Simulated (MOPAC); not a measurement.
**GeH3Br (SMILES [GeH3][Br]): PM6-D3**

What is the adiabatic ionisation energy of GeH3Br at PM6-D3? 

Program for the calculation: MOPAC 23.2.5.

1 further run of the same task is left out (set aside as unsound or not needed).

**1. The molecule**

The species is GeH3Br (5 atoms), meant as a singlet with charge 0. SMILES: `[GeH3][Br]`. All atoms were displaced at random from a relaxed shape. The run starts from this shape.

Bond lengths: Ge1–Br2 2.311 Å, Ge1–H3 1.530 Å, Ge1–H4 1.535 Å, Ge1–H5 1.548 Å. Angles: Br2–Ge1–H3 107.5°, Br2–Ge1–H4 107.4°, Br2–Ge1–H5 106.2°, H3–Ge1–H4 113.4°, H3–Ge1–H5 110.8°, H4–Ge1–H5 111.2°.

**2. A geometry optimisation at PM6-D3**

calc.mop

```
PM6-D3 SINGLET CYCLES=300 GNORM=0.05 GRADIENTS BONDS DISP AUX(PRECISION=6) T=10M THREADS=1
BrGeH3

Ge     0.125947 +1     0.017958 +1    -0.133858 +1
Br    -1.546919 +1    -0.153038 +1     1.450912 +1
H      0.135389 +1     1.462633 +1    -0.638188 +1
H     -0.177710 +1    -1.008914 +1    -1.233314 +1
H      1.448980 +1    -0.319363 +1     0.595865 +1
```

Run with:

```bash
mopac calc.mop
```

calc.out:

```text
MOPAC v23.2.5
PM6-D3 CALCULATION RESULTS
[...]
 *  GNORM      - EXIT WHEN GRADIENT NORM DROPS BELOW 0.050
[...]
           Empirical Formula: H3 Ge Br  =     5 atoms
      MOLECULAR POINT GROUP   :   C1
[...]
 CYCLE:     1 TIME:   0.008 TIME LEFT: 10.00M  GRAD.:    16.116 HEAT:-0.5674669
[...]
 CYCLE:    15 TIME:   0.008 TIME LEFT: 10.00M  GRAD.:     0.044 HEAT:-0.8110650
[...]
     SCF FIELD WAS ACHIEVED
[...]
                              SUM =         -0.81107 KCAL/MOL = FINAL HEAT OF FORMATION
          TOTAL ENERGY            =       -349.19249 EV
          ELECTRONIC ENERGY       =       -683.39200 EV
          CORE-CORE REPULSION     =        334.19951 EV
          COSMO AREA              =        104.07 SQUARE ANGSTROMS
          COSMO VOLUME            =         91.83 CUBIC ANGSTROMS
          GRADIENT NORM           =          0.04439          =       0.01985 PER ATOM
          IONIZATION POTENTIAL    =         10.524992 EV
          HOMO LUMO ENERGIES (EV) =        -10.525 -1.380
          NO. OF FILLED LEVELS    =          7
          MOLECULAR WEIGHT        =        155.5177         POINT GROUP:  C3v
[...]
                             CARTESIAN COORDINATES
   1   Ge        0.138586822     0.016760736    -0.135470390
   2   Br       -1.549589283    -0.152578913     1.450616461
   3    H        0.098712505     1.455656369    -0.634254273
   4    H       -0.207333199    -0.994655791    -1.220920287
   5    H        1.431787262    -0.320571595     0.595852556
           Empirical Formula: H3 Ge Br  =     5 atoms
      MOLECULAR POINT GROUP   :   C3v
[...]
              NET ATOMIC CHARGES AND DIPOLE CONTRIBUTIONS
  ATOM NO.   TYPE          CHARGE      No. of ELECS.   s-Pop       p-Pop       d-Pop
    1         Ge          -0.109875        4.1099     1.20989     2.89999
    2         Br          -0.223097        7.2231     1.98297     5.23573     0.00440
    3          H           0.111007        0.8890     0.88899
    4          H           0.110957        0.8890     0.88904
    5          H           0.111007        0.8890     0.88899
 DIPOLE           X         Y         Z       TOTAL
 POINT-CHG.     2.293     0.230    -2.154     3.154
 HYBRID        -0.472    -0.047     0.444     0.650
 SUM            1.821     0.182    -1.711     2.505
[...]
 * JOB ENDED NORMALLY *
[...]
```

Run time: 0.06 s. Hardware: 1 thread of Arm Neoverse N1, shared host.

Step by step:

| step | energy from the first frame kept (eV) | largest force (eV/Å) |
| --- | --- | --- |
| 0 | 0.0000 | 0.4863 |
| 1 | -0.0061 | 0.2479 |
| 2 | -0.0074 | 0.0916 |
| 3 | -0.0081 | 0.1157 |
| 4 | -0.0097 | 0.1030 |
| 5 | -0.0102 | 0.0513 |
| 6 | -0.0103 | 0.0360 |
| 7 | -0.0104 | 0.0299 |
| 8 | -0.0105 | 0.0266 |
| 9 | -0.0105 | 0.0145 |
| 10 | -0.0105 | 0.0106 |
| 11 | -0.0105 | 0.0081 |
| 12 | -0.0106 | 0.0051 |
| 13 | -0.0106 | 0.0017 |
| 14 | -0.0106 | 0.0013 |

After the run. Bond lengths: Ge1–Br2 2.323 Å, Ge1–H3 1.523 Å, Ge1–H4 1.523 Å, Ge1–H5 1.523 Å. Angles: Br2–Ge1–H3 105.9°, Br2–Ge1–H4 105.9°, Br2–Ge1–H5 105.8°, H3–Ge1–H4 112.8°, H3–Ge1–H5 112.9°, H4–Ge1–H5 112.8°.

**3. The doublet cation: a structure relaxation at PM6-D3**

mol.mop

```
PM6-D3 DISP CHARGE=1 DOUBLET CYCLES=300 GNORM=0.05 AUX(PRECISION=9) THREADS=1
BrGeH3 optimise

Ge     0.138587 +1     0.016761 +1    -0.135470 +1
Br    -1.549589 +1    -0.152579 +1     1.450616 +1
H      0.098713 +1     1.455656 +1    -0.634254 +1
H     -0.207333 +1    -0.994656 +1    -1.220920 +1
H      1.431787 +1    -0.320572 +1     0.595853 +1
```

Run with:

```bash
mopac mol.mop
```

mol.out:

```text
MOPAC v23.2.5
PM6-D3 CALCULATION RESULTS
[...]
 *  GNORM      - EXIT WHEN GRADIENT NORM DROPS BELOW 0.050
[...]
           Empirical Formula: H3 Ge Br  =     5 atoms
      MOLECULAR POINT GROUP   :   C3v
[...]
 CYCLE:     1 TIME:   0.008 TIME LEFT:  2.00D  GRAD.:    26.199 HEAT:  232.0143
[...]
 CYCLE:    23 TIME:   0.000 TIME LEFT:  2.00D  GRAD.:     0.024 HEAT:  229.6019
[...]
     SCF FIELD WAS ACHIEVED
[...]
                              SUM =        229.60185 KCAL/MOL = FINAL HEAT OF FORMATION
          TOTAL ENERGY            =       -339.20116 EV
          ELECTRONIC ENERGY       =       -664.33368 EV
          CORE-CORE REPULSION     =        325.13252 EV
          COSMO AREA              =        106.85 SQUARE ANGSTROMS
          COSMO VOLUME            =         94.63 CUBIC ANGSTROMS
          GRADIENT NORM           =          0.02441          =       0.01092 PER ATOM
          IONIZATION POTENTIAL    =         16.531830 EV
          ALPHA SOMO LUMO (EV)    =        -16.874 -7.193
          BETA  SOMO LUMO (EV)    =        -16.532 -9.201
          NO. OF ALPHA ELECTRONS  =          7
          NO. OF BETA  ELECTRONS  =          6
          MOLECULAR WEIGHT        =        155.5177         POINT GROUP:  C1
[...]
                             CARTESIAN COORDINATES
   1   Ge        0.233744146     0.033863587    -0.217517203
   2   Br       -1.618475772    -0.164699325     1.510705466
   3    H        0.048099292     1.481563717    -0.614743203
   4    H       -0.329101726    -1.032430180    -1.139157694
   5    H        1.409970584    -0.345930011     0.655850417
           Empirical Formula: H3 Ge Br  =     5 atoms
      MOLECULAR POINT GROUP   :   C1
[...]
              NET ATOMIC CHARGES AND DIPOLE CONTRIBUTIONS
  ATOM NO.   TYPE          CHARGE      No. of ELECS.   s-Pop       p-Pop       d-Pop
    1         Ge           0.381873        3.6181     1.25452     2.36361
    2         Br           0.334072        6.6659     1.98438     4.67732     0.00423
    3          H           0.093639        0.9064     0.90636
    4          H           0.095841        0.9042     0.90416
    5          H           0.094575        0.9054     0.90542
 DIPOLE           X         Y         Z       TOTAL
 POINT-CHG.     1.777     0.159    -1.684     2.454
 HYBRID        -0.492    -0.060     0.452     0.670
 SUM            1.286     0.099    -1.232     1.784
[...]
                    (S**2)  =    0.753828
[...]
 * JOB ENDED NORMALLY *
[...]
```

Wall time 0.1 s (1 thread of Arm Neoverse N1, shared host).

The path in brief:

| step | energy from the first frame kept (eV) | largest force (eV/Å) |
| --- | --- | --- |
| 0 | 0.0000 | 0.9641 |
| 1 | -0.0380 | 0.7971 |
| 2 | -0.0866 | 0.3671 |
| 3 | -0.0946 | 0.2843 |
| 4 | -0.0966 | 0.1582 |
| 5 | -0.0983 | 0.1358 |
| 6 | -0.1020 | 0.0806 |
| 7 | -0.1030 | 0.0594 |
| 8 | -0.1033 | 0.0393 |
| 9 | -0.1035 | 0.0341 |
| 10 | -0.1037 | 0.0304 |
| 11 | -0.1042 | 0.0258 |
| 12 | -0.1044 | 0.0209 |
| 13 | -0.1045 | 0.0233 |
| 14 | -0.1045 | 0.0135 |
| 15 | -0.1046 | 0.0069 |
| 16 | -0.1046 | 0.0034 |
| 17 | -0.1046 | 0.0042 |
| 18 | -0.1046 | 0.0036 |
| 19 | -0.1046 | 0.0029 |
| 20 | -0.1046 | 0.0034 |
| 21 | -0.1046 | 0.0023 |
| 22 | -0.1046 | 0.0007 |

After the run. Bond lengths: Ge1–Br2 2.541 Å, Ge1–H3 1.513 Å, Ge1–H4 1.518 Å, Ge1–H5 1.513 Å. Angles: Br2–Ge1–H3 99.4°, Br2–Ge1–H4 95.0°, Br2–Ge1–H5 98.9°, H3–Ge1–H4 117.9°, H3–Ge1–H5 119.1°, H4–Ge1–H5 117.5°.

**4. Results**

At PM6-D3:

| quantity | value |
| --- | --- |
| run 1, PM6-D3: total energy at the end | -12.83259 Eh |
| run 1, PM6-D3: dipole moment | 2.50 D |
| run 1, PM6-D3: HOMO energy | -10.53 eV |
| run 1, PM6-D3: LUMO energy | -1.38 eV |
| run 1, PM6-D3: HOMO–LUMO gap | 9.14 eV |
| run 1, PM6-D3: dispersion energy | -3.45 kJ/mol |
| run 1, PM6-D3: heat of formation | -0.8 kcal/mol |
| doublet cation: total energy at the end | -12.46541 Eh |
| doublet cation: HOMO energy (over α and β) | -16.53 eV |
| doublet cation: LUMO energy (over α and β) | -9.20 eV |
| doublet cation: dispersion energy | -3.42 kJ/mol |
| doublet cation: heat of formation | 229.6 kcal/mol |
| doublet cation: ⟨S²⟩ | 0.754 |
| adiabatic ionisation energy (to the doublet cation, no zero-point term) | 9.992 eV |

The adiabatic ionisation energy (to the doublet cation, no zero-point term) is 9.99 eV (964 kJ/mol). The optimisation (run 1, PM6-D3) took 14 steps and changed the energy by -0.011 eV. The optimisation (doublet cation) took 22 steps and changed the energy by -0.105 eV.
